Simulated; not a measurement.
**CH₆Ge (built from SMILES C.[GeH2]): a barrier at many levels of theory**

How high is the barrier of this step (Ge1–C3 formed, H2–H4 formed, Ge1–H4 broken, H2–C3 broken), and how far do cheaper methods land from CCSD(T)?

The runs use an electronic-structure code, Gaussian basis; single points in def2-TZVPP on PBE0-D4/def2-TZVP structures.

Levels: SPW92, PBE-D4, BLYP-D4, r2SCAN-D4, B97M-V, PBE0-D4, B3LYP-D4, r2SCAN0-D4, BHLYP-D4, CAM-B3LYP-D4, wB97X-V, wB97M-V, B2PLYP, PBE-QIDH, RPA on PBE, Hartree-Fock, MP2, CCSD, CCSD(T). The reference is CCSD(T) at the basis limit, from triple and quadruple zeta. Zero-point energies come from PBE0-D4 vibrations.

Correlated methods freeze the cores. Filled d shells of the heavier atoms are correlated. B3LYP uses VWN-RPA correlation. B2PLYP carries no dispersion term here.

80 further runs of the same task are left out: 80 set aside as unsound or not needed.

## 1. The three structures

Charge 0, multiplicity 1. The folders r, ts and p hold the start, the saddle and the end; their coordinates stand in the first inputs.

```csv
pair,r (Å),ts (Å),p (Å)
Ge1–C3,2.853,2.218,2.004
H2–H4,2.210,1.050,0.776
Ge1–H4,1.597,1.721,2.047
H2–C3,1.103,1.516,2.813
```

## 2. SPW92/def2-TZVPP

Input file r/in.yaml:

```yaml
crystal:
  periodic: [false, false, false]
  atoms:
    - {symbol: Ge, position_ang: [-1.666205, 0.729822, 0.270133]}
    - {symbol: H, position_ang: [0.224153, -0.541667, 0.407441]}
    - {symbol: C, position_ang: [1.074836, 0.000852, -0.037137]}
    - {symbol: H, position_ang: [-1.887843, -0.646470, 1.049124]}
    - {symbol: H, position_ang: [-1.836313, -0.010639, -1.130750]}
    - {symbol: H, position_ang: [1.650549, 0.469788, 0.757618]}
    - {symbol: H, position_ang: [0.772381, 0.754079, -0.765659]}
    - {symbol: H, position_ang: [1.668442, -0.755766, -0.550771]}
basis:
  gaussian: {orbitals: def2-TZVPP}
hamiltonian: {xc: lda}
```

Input file ts/in.yaml:

```yaml
crystal:
  periodic: [false, false, false]
  atoms:
    - {symbol: Ge, position_ang: [-1.283215, 0.738168, 0.232489]}
    - {symbol: H, position_ang: [-0.296387, -0.640709, 0.506154]}
    - {symbol: C, position_ang: [0.841318, 0.177581, -0.072291]}
    - {symbol: H, position_ang: [-1.225687, -0.820609, 0.960219]}
    - {symbol: H, position_ang: [-1.666097, -0.014061, -1.116989]}
    - {symbol: H, position_ang: [1.410697, 0.527749, 0.787044]}
    - {symbol: H, position_ang: [1.011811, 0.839998, -0.920649]}
    - {symbol: H, position_ang: [1.207560, -0.808117, -0.375977]}
basis:
  gaussian: {orbitals: def2-TZVPP}
hamiltonian: {xc: lda}
```

Input file p/in.yaml:

```yaml
crystal:
  periodic: [false, false, false]
  atoms:
    - {symbol: Ge, position_ang: [-0.996918, 0.759392, 0.107333]}
    - {symbol: H, position_ang: [-1.133352, -1.276399, 0.690501]}
    - {symbol: C, position_ang: [0.950913, 0.394878, -0.191244]}
    - {symbol: H, position_ang: [-1.289815, -0.859376, 1.326186]}
    - {symbol: H, position_ang: [-1.511979, -0.137076, -1.107975]}
    - {symbol: H, position_ang: [1.540741, 0.640012, 0.693129]}
    - {symbol: H, position_ang: [1.247877, 1.089861, -0.986116]}
    - {symbol: H, position_ang: [1.192533, -0.611291, -0.531813]}
basis:
  gaussian: {orbitals: def2-TZVPP}
hamiltonian: {xc: lda}
```

Each run has its own folder and the same command.

Started as:

```console
$ dft run in.yaml --threads 2 --pin off --events-out ev --progress --plain --max-ram 4352MiB
```

The runs that follow: PBE-D4/def2-TZVPP; BLYP-D4/def2-TZVPP; r2SCAN-D4/def2-TZVPP; B97M-V/def2-TZVPP; PBE0-D4/def2-TZVPP; B3LYP-D4/def2-TZVPP; r2SCAN0-D4/def2-TZVPP; BHLYP-D4/def2-TZVPP; CAM-B3LYP-D4/def2-TZVPP; wB97X-V/def2-TZVPP; wB97M-V/def2-TZVPP; B2PLYP/def2-TZVPP; PBE-QIDH/def2-TZVPP; RPA on PBE/def2-TZVPP; CCSD(T)/def2-TZVPP; MP2/def2-QZVPP; Vibrations of the start structure; Vibrations of the end structure.

Before running it: what results should come out? Wanted: barrier, CCSD(T)/CBS; reverse barrier, CCSD(T)/CBS; step energy, CCSD(T)/CBS; barrier with zero-point energy; step energy with zero-point energy; imaginary mode at the saddle; largest T1 diagnostic.

**Answer**, as computed:

| quantity | value |
| --- | --- |
| barrier, CCSD(T)/CBS | 116.9 kJ/mol |
| reverse barrier, CCSD(T)/CBS | 82.5 kJ/mol |
| step energy, CCSD(T)/CBS | +34.4 kJ/mol |
| barrier with zero-point energy | 111.5 kJ/mol |
| step energy with zero-point energy | +29.2 kJ/mol |
| imaginary mode at the saddle | 1302i cm⁻¹ |
| largest T1 diagnostic | 0.012 |

In words: B97M-V is the best functional here (+2.4 kJ/mol from CCSD(T)/CBS); SPW92 is the worst (-54.0 kJ/mol). By rung, the mean size of the error is: LDA 54.0, GGA 15.0, meta-GGA 10.9, hybrid 12.8, range-separated hybrid 7.5, double hybrid 4.5 kJ/mol. PBE-D4 gives a barrier 26.5 kJ/mol too low, outside chemical accuracy (1 kcal/mol, 4.2 kJ/mol). The barrier rises with the share of exact exchange, from BLYP-D4 through B3LYP-D4 to BHLYP-D4 (-3.5, +5.4, +24.7 kJ/mol). Hartree-Fock, with no correlation, is off by +72.1 kJ/mol. Zero-point motion lowers the barrier by 5.4 kJ/mol.

Run times: 136 of the runs behind this (inputs of 2 to 8 atoms) took 0.1 to 61 s of wall time each (median 1.8 s), on 2 threads of Arm Neoverse V1. Among them: BLYP-D4/def2-TZVPP (7 runs, 2 to 8 atoms), 0.1 to 1.7 s each; BHLYP-D4/def2-TZVPP (7 runs, 2 to 8 atoms), 0.1 to 2.3 s each; PBE0-D4/def2-TZVP relaxation (4 runs, 2 to 6 atoms), 0.2 to 15 s each; CCSD(T)/def2-QZVPP (2 runs, 2 to 5 atoms), 0.2 to 11 s each; CCSD(T)/def2-TZVPP (7 runs, 2 to 8 atoms), 0.1 to 36 s each; PBE0-D4/def2-TZVP vibrational analysis (7 runs, 2 to 8 atoms), 0.25 to 61 s each. Each time covers all that its run computed. The hosts were shared, and the program was a development build.
